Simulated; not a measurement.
# WF2: magnetic states, part 2 of 3

This session on WF2 sets out to relax the cell, then find which magnetic order is lowest.

DFT PBE, scalar-relativistic, plane waves, PAW for the base; runs at other levels say so in their headings and inputs. Steps at another level of theory say so in their titles or inputs.

### 4 The relaxation

input.yaml reads:

```yaml
crystal:
  lattice:
    - [2.7876367624, 0.0, 0.0]
    - [-1.3938183812, 2.4141642528, 0.0]
    - [0.0, 0.0, 6.0317174714]
  atoms:
    - { symbol: W, position: [0.0, 0.0, 0.0] }
    - { symbol: F, position: [0.3333333333, 0.6666666667, 0.2535265508] }
    - { symbol: F, position: [0.6666666667, 0.3333333333, 0.7464734492] }
basis:
  ecutwfc: 420
kpoints:
  mp_grid: { grid: [18, 18, 8] }
hamiltonian:
  xc: pbe
scf:
  occupations: { method: gaussian, width: 0.1 }
output:
  forces: true
  stress: true
  eigenvalues: true
  write_density: true
  write_potential: true
  elf: true
  volumetric_format: npy
relax:
  adjacent_minimum: "off"
  f_tol: 0.01
  max_steps: 80
  cell: { stress_tol: 0.05 }
```

Launch:

```
$ dft run input.yaml --threads 1 --pin off --max-ram 2560MiB --backend cpu --events-out ev --progress --plain --runs-dir out
```

Standard output:

```text
Warning: RAYON_NUM_THREADS=1 ignored (pool sized by the plan → 1); use --threads N
Engine: dft, x86_64-unknown-linux-gnu
Pseudopotentials: kind: paw
Pseudopotential: W, paw, valence charge 14, recommended cutoff 420 eV (normal), W.paw
Pseudopotential: F, paw, valence charge 7, recommended cutoff 420 eV (normal), F.paw
Functional definition: PBE
  parameter kappa = 0.804
  parameter beta = 0.06672455060314922
  exchange = pbe_x(kappa = kappa, mu = beta*pi^2/3)
  correlation = pbe_c(beta = beta)
Crystal: 3 atoms, lattice volume = 40.592 Å³
Basis set: ecut = 420 eV, 801 PW (Γ), exchange–correlation on 40×40×90 points (8 copies of the dense FFT grid, shifted against one another)
Bands: 18, of which v1, the nominal top of the filled ones, is band 14 counted from 1 (13 counted from 0)
Symmetry: 12 space group operations
Space group: P-3m1 (ITA 164), of the structure as read, at distance tolerance 3.4e-5 Å
k-points: 266 of 2592
Non-local potential: W, projectors of the file, l = 0: 3, l = 1: 2, l = 2: 2, l = 3: 1
Non-local potential: F, projectors of the file, l = 0: 2, l = 1: 2, l = 2: 1
PAW form: soft (Blöchl's): semilocal exchange-correlation on the pseudo side does not see the compensation charge
PAW one-centre angular grid: W, 590 points (default); XC on 64 Gauss nodes
PAW one-centre angular grid: F, 110 points (default); XC on 64 Gauss nodes
Initial density: superposition of atomic densities (neutral atoms: chi_scale 0, normalization atom), corrected by the library's trained network
Initial wavefunctions: pseudopotential atomic-orbital guess
Functional: x = pbe(κ = 0.804, μ = 0.2195149727645171), c = pbe(β = 0.06672455060314922)
SCF iter   1: F=—  HF=-11999.672812 eV  |F-HF|=—  |Δ(HF+E_count)|=         —  Δρ=1.49e-2  dr2=7.78e-2  ethr=1.77e-3  ⟨swp⟩=6.0  Hψ=25525  notcnv=0
preconditioner: auto → LDOS  [metal: Δε(μ)=0.041 eV  Ē_g=12.716 eV  σ=0.100 eV  W_gap=0.23  n_scr=4 (ndim 8)  ℏωp=26.1 eV  f_vac=0.203  D(μ)=0.58/eV (n_scr^D=2)  β→1.0]
SCF iter   2: F=—  HF=-11999.670614 eV  |F-HF|=—  |Δ(HF+E_count)|=   2.20e-3  Δρ=1.32e-2  dr2=5.31e-2  ethr=2.78e-4  ⟨swp⟩=2.2  Hψ=10213  notcnv=0
SCF iter   3: F=—  HF=-11999.657933 eV  |F-HF|=—  |Δ(HF+E_count)|=   1.27e-2  Δρ=2.00e-3  dr2=9.90e-4  ethr=1.90e-4  ⟨swp⟩=2.0  Hψ=8018  notcnv=0
SCF iter   4: F=—  HF=-11999.657778 eV  |F-HF|=—  |Δ(HF+E_count)|=   1.55e-4  Δρ=2.27e-4  dr2=1.13e-5  ethr=3.54e-6  ⟨swp⟩=2.1  Hψ=8259  notcnv=0
SCF iter   5: F=—  HF=-11999.657811 eV  |F-HF|=—  |Δ(HF+E_count)|=   3.28e-5  Δρ=4.70e-5  dr2=6.04e-7  ethr=4.03e-8  ⟨swp⟩=2.3  Hψ=8332  notcnv=0
SCF iter   6: F=-11999.657811 eV  HF=-11999.657811 eV  |F-HF|=3.62e-8  |Δ(HF+E_count)|=   2.06e-7  Δρ=1.24e-5  dr2=2.62e-8  ethr=3.57e-10  ⟨swp⟩=12.0  Hψ=39687  notcnv=0
SCF 1 converged in 6 iterations: F = -11999.657811 eV  dr2 = 2.62e-8
relax step   1: F+E_penalty+E_count = -11999.65781077 eV  Δ(F+E_penalty+E_count) = +0.000e0 eV  max|allowed force component| = 1.309e-2 eV/Å  Δτ_max = 0.0000 Å  P = -0.073 GPa  Ω = 40.592 Å³  (6 SCF iters, dr2 threshold 1.00e-7 eV, accepted)
Crystal: 3 atoms, lattice volume = 40.825 Å³
Initial density: handed on by an earlier stage of this run
Initial wavefunctions: those handed on with the density
iter 1 solved again at ethr=1.14e-5 eV; its pass at ethr=3.10e-3 eV (dr2=3.18e-3 eV) is discarded
SCF iter   1: F=—  HF=-11999.658169 eV  |F-HF|=—  |Δ(HF+E_count)|=         —  Δρ=2.59e-3  dr2=3.33e-3  ethr=1.14e-5  ⟨swp⟩=2.0  Hψ=27143  notcnv=0
preconditioner: auto → LDOS  [metal: Δε(μ)=0.042 eV  Ē_g=12.923 eV  σ=0.100 eV  W_gap=0.23  n_scr=4 (ndim 8)  ℏωp=26.0 eV  f_vac=0.213  D(μ)=0.63/eV (n_scr^D=2)  β→1.0]
SCF iter   2: F=—  HF=-11999.657912 eV  |F-HF|=—  |Δ(HF+E_count)|=   2.56e-4  Δρ=2.41e-3  dr2=2.25e-3  ethr=1.14e-5  ⟨swp⟩=2.0  Hψ=7021  notcnv=0
SCF iter   3: F=—  HF=-11999.657398 eV  |F-HF|=—  |Δ(HF+E_count)|=   5.14e-4  Δρ=4.13e-4  dr2=3.12e-5  ethr=8.03e-6  ⟨swp⟩=2.0  Hψ=6647  notcnv=0
SCF iter   4: F=—  HF=-11999.657412 eV  |F-HF|=—  |Δ(HF+E_count)|=   1.41e-5  Δρ=6.11e-5  dr2=9.57e-7  ethr=1.12e-7  ⟨swp⟩=2.0  Hψ=7347  notcnv=0
SCF iter   5: F=-11999.657412 eV  HF=-11999.657412 eV  |F-HF|=2.82e-8  |Δ(HF+E_count)|=   2.35e-7  Δρ=1.16e-5  dr2=2.80e-8  ethr=3.93e-10  ⟨swp⟩=12.8  Hψ=40711  notcnv=0
SCF 2 converged in 5 iterations: F = -11999.657412 eV  dr2 = 2.80e-8
relax step   2: F+E_penalty+E_count = -11999.65741224 eV  Δ(F+E_penalty+E_count) = +3.985e-4 eV  max|allowed force component| = 2.967e-3 eV/Å  Δτ_max = 0.0111 Å  P = +0.134 GPa  Ω = 40.825 Å³  energy of the carried Pulay correction = -9.187e-4 eV  (5 SCF iters, dr2 threshold 1.10e-7 eV, accepted)
Crystal: 3 atoms, lattice volume = 41.214 Å³
iter 1 solved again at ethr=2.78e-5 eV; its pass at ethr=3.10e-3 eV (dr2=7.77e-3 eV) is discarded
SCF iter   1: F=—  HF=-11999.657925 eV  |F-HF|=—  |Δ(HF+E_count)|=         —  Δρ=3.53e-3  dr2=7.94e-3  ethr=2.78e-5  ⟨swp⟩=1.7  Hψ=26757  notcnv=0
preconditioner: auto → LDOS  [metal: Δε(μ)=0.031 eV  Ē_g=12.941 eV  σ=0.100 eV  W_gap=0.18  n_scr=4 (ndim 8)  ℏωp=25.9 eV  f_vac=0.222  D(μ)=0.63/eV (n_scr^D=2)  β→1.0]
SCF iter   2: F=—  HF=-11999.657210 eV  |F-HF|=—  |Δ(HF+E_count)|=   7.14e-4  Δρ=3.61e-3  dr2=5.27e-3  ethr=2.78e-5  ⟨swp⟩=2.0  Hψ=7067  notcnv=0
SCF iter   3: F=—  HF=-11999.656008 eV  |F-HF|=—  |Δ(HF+E_count)|=   1.20e-3  Δρ=6.18e-4  dr2=7.40e-5  ethr=1.88e-5  ⟨swp⟩=2.1  Hψ=6822  notcnv=0
SCF iter   4: F=—  HF=-11999.655989 eV  |F-HF|=—  |Δ(HF+E_count)|=   1.96e-5  Δρ=9.93e-5  dr2=2.65e-6  ethr=2.64e-7  ⟨swp⟩=2.0  Hψ=8662  notcnv=0
SCF iter   5: F=—  HF=-11999.655988 eV  |F-HF|=—  |Δ(HF+E_count)|=   2.63e-7  Δρ=1.84e-5  dr2=7.45e-8  ethr=9.47e-9  ⟨swp⟩=2.0  Hψ=7163  notcnv=0
SCF iter   6: F=-11999.655988 eV  HF=-11999.655988 eV  |F-HF|=4.49e-9  |Δ(HF+E_count)|=   9.61e-8  Δρ=3.64e-6  dr2=2.84e-9  ethr=1.81e-10  ⟨swp⟩=11.3  Hψ=37860  notcnv=0
SCF 3 converged in 6 iterations: F = -11999.655988 eV  dr2 = 2.84e-9
relax step   3: F+E_penalty+E_count = -11999.65598839 eV  Δ(F+E_penalty+E_count) = +1.424e-3 eV  max|allowed force component| = 1.677e-2 eV/Å  Δτ_max = 0.0139 Å  P = -0.074 GPa  Ω = 41.214 Å³  energy of the carried Pulay correction = -2.443e-3 eV  (6 SCF iters, dr2 threshold 5.06e-8 eV, accepted)
[... from here on, the SCF cycles and remarks between the steps are left out ...]
relax step   4: F+E_penalty+E_count = -11999.65583682 eV  Δ(F+E_penalty+E_count) = +1.516e-4 eV  max|allowed force component| = 3.984e-2 eV/Å  Δτ_max = 0.0028 Å  P = -0.358 GPa  Ω = 41.232 Å³  energy of the carried Pulay correction = -2.511e-3 eV  (5 SCF iters, dr2 threshold 8.71e-8 eV, rejected (line search))
relax step   5: F+E_penalty+E_count = -11999.65615992 eV  Δ(F+E_penalty+E_count) = -1.715e-4 eV  max|allowed force component| = 4.492e-3 eV/Å  Δτ_max = 0.0011 Å  P = -0.025 GPa  Ω = 41.183 Å³  energy of the carried Pulay correction = -2.320e-3 eV  (7 SCF iters, accepted)
relax step   6: F+E_penalty+E_count = -11999.65644292 eV  Δ(F+E_penalty+E_count) = -2.830e-4 eV  max|allowed force component| = 2.189e-5 eV/Å  Δτ_max = 0.0026 Å  P = -0.000 GPa  Ω = 41.113 Å³  energy of the carried Pulay correction = -2.048e-3 eV  (7 SCF iters, accepted)
relax step   7: F+E_penalty+E_count = -11999.65890934 eV  Δ(F+E_penalty+E_count) = -2.466e-3 eV  max|allowed force component| = 3.214e-4 eV/Å  Δτ_max = 0.0000 Å  P = +0.114 GPa  Ω = 41.113 Å³  stress off target by 2.28e-1 GPa  SCF on the basis re-selected at this cell (its energy is not comparable with the rows above)  (6 SCF iters)
relax step   8: F+E_penalty+E_count = -11999.65781740 eV  Δ(F+E_penalty+E_count) = +1.092e-3 eV  max|allowed force component| = 1.175e-3 eV/Å  Δτ_max = 0.0128 Å  P = +0.063 GPa  Ω = 41.466 Å³  energy of the carried Pulay correction = -1.428e-3 eV  (5 SCF iters, dr2 threshold 1.30e-7 eV, accepted)
relax step   9: F+E_penalty+E_count = -11999.65717015 eV  Δ(F+E_penalty+E_count) = +6.472e-4 eV  max|allowed force component| = 8.529e-4 eV/Å  Δτ_max = 0.0056 Å  P = +0.006 GPa  Ω = 41.628 Å³  energy of the carried Pulay correction = -2.112e-3 eV  (5 SCF iters, dr2 threshold 1.79e-8 eV, accepted)
relax step  10: F+E_penalty+E_count = -11999.65950431 eV  Δ(F+E_penalty+E_count) = -2.334e-3 eV  max|allowed force component| = 5.124e-4 eV/Å  Δτ_max = 0.0000 Å  P = +0.058 GPa  Ω = 41.628 Å³  stress off target by 1.46e-1 GPa  SCF on the basis re-selected at this cell (its energy is not comparable with the rows above)  (6 SCF iters)
relax step  11: F+E_penalty+E_count = -11999.65844112 eV  Δ(F+E_penalty+E_count) = +1.063e-3 eV  max|allowed force component| = 2.181e-3 eV/Å  Δτ_max = 0.0109 Å  P = +0.029 GPa  Ω = 41.935 Å³  energy of the carried Pulay correction = -1.229e-3 eV  (5 SCF iters, dr2 threshold 5.36e-8 eV, accepted)
relax step  12: F+E_penalty+E_count = -11999.65816235 eV  Δ(F+E_penalty+E_count) = +2.788e-4 eV  max|allowed force component| = 2.135e-3 eV/Å  Δτ_max = 0.0021 Å  P = -0.012 GPa  Ω = 42.004 Å³  energy of the carried Pulay correction = -1.516e-3 eV  (5 SCF iters, dr2 threshold 7.98e-9 eV, accepted)
relax step  13: F+E_penalty+E_count = -11999.65979187 eV  Δ(F+E_penalty+E_count) = -1.630e-3 eV  max|allowed force component| = 2.393e-3 eV/Å  Δτ_max = 0.0000 Å  P = +0.008 GPa  Ω = 42.004 Å³  stress off target by 6.15e-2 GPa  SCF on the basis re-selected at this cell (its energy is not comparable with the rows above)  (5 SCF iters)
relax step  14: F+E_penalty+E_count = -11999.65884950 eV  Δ(F+E_penalty+E_count) = +9.424e-4 eV  max|allowed force component| = 2.818e-3 eV/Å  Δτ_max = 0.0095 Å  P = +0.031 GPa  Ω = 42.263 Å³  energy of the carried Pulay correction = -1.020e-3 eV  (6 SCF iters, dr2 threshold 9.44e-9 eV, accepted)
relax step  15: F+E_penalty+E_count = -11999.65990199 eV  Δ(F+E_penalty+E_count) = -1.052e-3 eV  max|allowed force component| = 2.671e-3 eV/Å  Δτ_max = 0.0000 Å  P = +0.043 GPa  Ω = 42.263 Å³  stress off target by 9.03e-2 GPa  SCF on the basis re-selected at this cell (its energy is not comparable with the rows above)  (5 SCF iters)
relax step  16: F+E_penalty+E_count = -11999.65919253 eV  Δ(F+E_penalty+E_count) = +7.095e-4 eV  max|allowed force component| = 1.354e-3 eV/Å  Δτ_max = 0.0063 Å  P = -0.002 GPa  Ω = 42.454 Å³  energy of the carried Pulay correction = -7.468e-4 eV  (5 SCF iters, dr2 threshold 2.04e-8 eV, accepted)
relax step  17: F+E_penalty+E_count = -11999.65994996 eV  Δ(F+E_penalty+E_count) = -7.574e-4 eV  max|allowed force component| = 1.171e-3 eV/Å  Δτ_max = 0.0000 Å  P = +0.007 GPa  Ω = 42.454 Å³  stress off target by 5.46e-2 GPa  SCF on the basis re-selected at this cell (its energy is not comparable with the rows above)  (5 SCF iters)
relax step  18: F+E_penalty+E_count = -11999.65948587 eV  Δ(F+E_penalty+E_count) = +4.641e-4 eV  max|allowed force component| = 1.401e-3 eV/Å  Δτ_max = 0.0045 Å  P = +0.026 GPa  Ω = 42.579 Å³  energy of the carried Pulay correction = -4.812e-4 eV  (6 SCF iters, dr2 threshold 7.44e-9 eV, accepted)
iter 1 solved again at ethr=3.51e-8 eV; its pass at ethr=3.10e-3 eV (dr2=9.84e-6 eV) is discarded
SCF iter   1: F=—  HF=-11999.659892 eV  |F-HF|=—  |Δ(HF+E_count)|=         —  Δρ=7.63e-5  dr2=1.20e-7  ethr=3.51e-8  ⟨swp⟩=4.5  Hψ=42168  notcnv=0
preconditioner: auto → LDOS  [metal: Δε(μ)=0.029 eV  Ē_g=12.882 eV  σ=0.100 eV  W_gap=0.16  n_scr=4 (ndim 8)  ℏωp=25.4 eV  f_vac=0.241  D(μ)=0.61/eV (n_scr^D=2)  β→1.0]
SCF iter   2: F=—  HF=-11999.659957 eV  |F-HF|=—  |Δ(HF+E_count)|=   6.49e-5  Δρ=1.75e-5  dr2=6.90e-8  ethr=4.27e-10  ⟨swp⟩=3.2  Hψ=9331  notcnv=0
SCF iter   3: F=—  HF=-11999.659957 eV  |F-HF|=—  |Δ(HF+E_count)|=   7.21e-8  Δρ=6.95e-6  dr2=1.14e-8  ethr=2.46e-10  ⟨swp⟩=2.0  Hψ=7345  notcnv=0
SCF iter   4: F=—  HF=-11999.659957 eV  |F-HF|=—  |Δ(HF+E_count)|=   5.44e-8  Δρ=1.62e-6  dr2=5.45e-10  ethr=4.08e-11  ⟨swp⟩=2.0  Hψ=6517  notcnv=0
SCF iter   5: F=-11999.659957 eV  HF=-11999.659957 eV  |F-HF|=7.64e-11  |Δ(HF+E_count)|=   3.30e-9  Δρ=2.08e-7  dr2=1.06e-11  ethr=1.00e-12  ⟨swp⟩=6.8  Hψ=30242  notcnv=0
SCF 19 converged in 5 iterations: F = -11999.659957 eV  dr2 = 1.06e-11
relax step  19: F+E_penalty+E_count = -11999.65995657 eV  Δ(F+E_penalty+E_count) = -4.707e-4 eV  max|allowed force component| = 1.433e-3 eV/Å  Δτ_max = 0.0000 Å  P = +0.032 GPa  Ω = 42.579 Å³  stress off target by 4.22e-2 GPa  SCF on the basis re-selected at this cell (its energy is not comparable with the rows above)  (5 SCF iters)
basis re-selected at this cell: Δ(F+E_penalty+E_count) = -4.707e-4 eV, ΔP = +0.006 GPa vs the last step (what re-selecting the basis moved, of the pressure what is left beyond the Pulay correction that the steps carried, after the strain that the cell walked since its last selection, with what the two solves' SCF thresholds leave and, on support functions, any second-order correction that the steps lacked; it is no measure of the basis error at this ecutwfc). This SCF's stress stands 4.22e-2 GPa from its target on what of the cell is left free (relax.cell.stress_tol is 5.00e-2 GPa) and its largest allowed force component is 1.43e-3 eV/Å (relax.f_tol is 1.00e-2 eV/Å): within both
SCF converged after 5 iterations
Free energy (F): -11999.659957 eV
Harris-Foulkes:  -11999.659957 eV  (|F-HF|=7.64e-11)
Internal energy: -11999.656885 eV  (E = F + TS)
E sigma→0 (E₀):  -11999.658421 eV
Entropy (-TS):   -0.003071 eV (-1.024 meV/atom)
Fermi energy:    11.209669 eV
--- Per-component energies (eV) ---
  E_band       = -301.850209
  E_kinetic    = 863.259677
  E_local      = -3054.608728  (includes V_loc(G=0)·N_el)
  E_nonlocal   = 148.791331
  E_hartree    = 1219.513181
  E_xc         = -424.909388
  E_vxc        = -441.276167  (∫ρ·V_xc dr)
  E_paw        = -8963.379505  (= ΣΔE_a)
  E_vpaw       = -257.046690  (= ΣTr[D̂ρ^β])
  E_aug_tail   = 0.004010  (compensation charges beyond the density's cutoff)
  E_ewald      = -1788.327463
  E_smearing   = -0.003071  (= −TS)
  E_closure    = 0.000000  (closes the sum)
  Σ components = -11999.659957   (vs F -11999.659957, Δ=0.00e0)
--- Forces (eV/Å), atoms counted from 1 ---
  atom   1  W     -0.00000000     0.00000000     0.00000000
  atom   2  F     -0.00000000     0.00000000    -0.00143297
  atom   3  F      0.00000000    -0.00000000     0.00143297
  max |Σ_I F_I| component: 1.16e-17 eV/Å
--- Stress (GPa, compression-positive) ---
        0.042167       0.000000      -0.000000
        0.000000       0.042167       0.000000
       -0.000000       0.000000       0.011722
  P = ⅓ Tr σ = 0.0320 GPa (0.320 kbar)
--- Band table (eV; the first three rows and the last of 266) ---
  k-point 0: bands = ["-64.8193", "-29.6390", "-28.3193", "-28.3193", "-16.1050", "-15.6221", "0.6260", "3.0768", "3.3336", "3.3336", "4.0446", "4.0446", "6.5432", "9.5960", "9.5960", "10.8301", "12.4523", "12.4523"]
  k-point 1: bands = ["-64.8193", "-29.6390", "-28.3193", "-28.3193", "-16.1026", "-15.6248", "0.6450", "3.0325", "3.3342", "3.3342", "4.0436", "4.0436", "6.5702", "9.5961", "9.5961", "10.8771", "12.4527", "12.4527"]
  k-point 2: bands = ["-64.8193", "-29.6390", "-28.3193", "-28.3193", "-16.0967", "-15.6312", "0.6934", "2.9263", "3.3356", "3.3356", "4.0418", "4.0418", "6.6333", "9.5962", "9.5962", "11.0004", "12.4538", "12.4538"]
  k-point 265: bands = ["-64.7109", "-29.3703", "-29.1259", "-29.1259", "-15.4393", "-15.4393", "1.7730", "1.7730", "1.8471", "2.6164", "2.6164", "2.7596", "9.3863", "9.3863", "11.7529", "12.2961", "12.2961", "19.0395"]
--- Relaxed structure (13 steps of the walk, 12 accepted, 6 SCFs on fresh bases) ---
  F+E_penalty+E_count = -11999.65995657 eV   max|allowed force component| = 1.433e-3 eV/Å   (the final SCF, on the basis selected at the relaxed cell)
  cell:  # Å, volume = 42.5793 Å³
    - [2.7856612988498233, 1.238281167904955e-31, 1.7771498284878075e-17]
    - [-1.3928306494249116, 2.412453451143102, -8.885749142439027e-18]
    - [3.845287813062108e-17, 8.292807121605379e-32, 6.335942125718676]
  atoms:
    - { symbol: W, position: [-8.53166469340369e-34, -9.494205909490649e-34, -1.4836824602749686e-67] }
    - { symbol: F, position: [0.3333333333333333, 0.6666666666666666, 0.24142850790926748] }
    - { symbol: F, position: [0.6666666666666666, 0.3333333333333333, 0.7585714920907325] }
```

It took 8.3 min on 1 thread of AMD EPYC, shared host; peak memory 0.51 GiB.

The steps of the relaxation:

```
step  E - E(step 1) (eV/cell)  largest force component (eV/Å)  pressure (GPa)  volume (Å³)
   1                   0.0000                          0.0131           -0.07        40.59
   2                   0.0004                          0.0030            0.13        40.83
   3                   0.0018                          0.0168           -0.07        41.21
   4                   0.0020                          0.0398           -0.36        41.23
   5                   0.0017                          0.0045           -0.02        41.18
   6                   0.0014                          0.0000            0.00        41.11
   7                  -0.0011                          0.0003            0.11        41.11
   8                   0.0000                          0.0012            0.06        41.47
   9                   0.0006                          0.0009            0.01        41.63
  10                  -0.0017                          0.0005            0.06        41.63
  11                  -0.0006                          0.0022            0.03        41.93
  12                  -0.0004                          0.0021           -0.01        42.00
  13                  -0.0020                          0.0024            0.01        42.00
  14                  -0.0010                          0.0028            0.03        42.26
  15                  -0.0021                          0.0027            0.04        42.26
  16                  -0.0014                          0.0014            0.00        42.45
  17                  -0.0021                          0.0012            0.01        42.45
  18                  -0.0017                          0.0014            0.03        42.58
  19                  -0.0021                          0.0014            0.03        42.58
```

Step 1 is the start. Steps 7, 10, 13, 15, 17, 19 each repeat the geometry before them on a plane-wave basis chosen anew, so the energy can jump there without any move. Step 4 was tried and not accepted. The walk judges its steps with a correction for the finite basis (Pulay term) that this column leaves out, so accepted steps can climb here and lower ones be refused.

|  | before | after | change |
| --- | --- | --- | --- |
| a (Å) | 2.788 | 2.786 | -0.1 % |
| b (Å) | 2.788 | 2.786 | -0.1 % |
| c (Å) | 6.032 | 6.336 | +5.0 % |
| volume (Å³/atom) | 13.53 | 14.19 | +4.9 % |
| shortest distance (Å) | 2.220 | 2.220 | 0.0 % |
| space group (0.01 Å) | P-3m1 | P-3m1 | same |

The run keeps the 12 symmetry operations of the start, so it could not have lowered the symmetry.

Density in a lattice plane of the grid's cell (edges 2.79 and 6.34 Å, at 0.333 of the third edge), which holds F.

Values in e/Å³, 12 rows by 6 columns:
```
 0.55  0.88  0.51  0.36  0.41  0.37
 0.31  0.19  0.33  1.55  3.96  1.63
 0.34  0.09  0.38  4.20 12.79  4.50
 0.13  0.04  0.14  0.88  2.31  0.92
 0.02  0.01  0.02  0.07  0.11  0.07
 0.01  0.01  0.01  0.01  0.01  0.01
 0.02  0.03  0.02  0.01  0.01  0.01
 0.13  0.22  0.14  0.04  0.02  0.04
 0.34  0.69  0.38  0.09  0.05  0.09
 0.31  0.50  0.33  0.15  0.11  0.15
 0.55  0.68  0.51  0.32  0.27  0.33
 1.23  1.93  1.13  0.46  0.35  0.49
```
Columns run along the first of these edges and rows up along the second, over one cell in 6 and 12 even steps from the bottom left corner. Atoms in the plane (fractional): F at (0.67, 0.76).

ELF in the same plane.

Ten even steps from '0' (0.00) to '9' (0.82):
```
4664222222
1332123321
1111478885
4102798798
5103897699
5003899999
3001689997
1000256653
0000012210
0000000000
0000000000
1221000000
3454100001
5775300001
5886300002
4675200001
1232111211
1111234442
4333455554
5776444444
```
Columns run along the first of these edges and rows up along the second, over one cell in 10 and 20 even steps from the bottom left corner. Atoms in the plane (fractional): F at (0.67, 0.76).

Both are smooth fields of the valence electrons: close to the nuclei they are not physical.

The highest ELF values outside the cores: 0.83 beside F, off the lines to its neighbours, 0.5 Å from F; 0.49 between the atoms, 1.6 Å from W.

(Continued in part 3 of 3.)
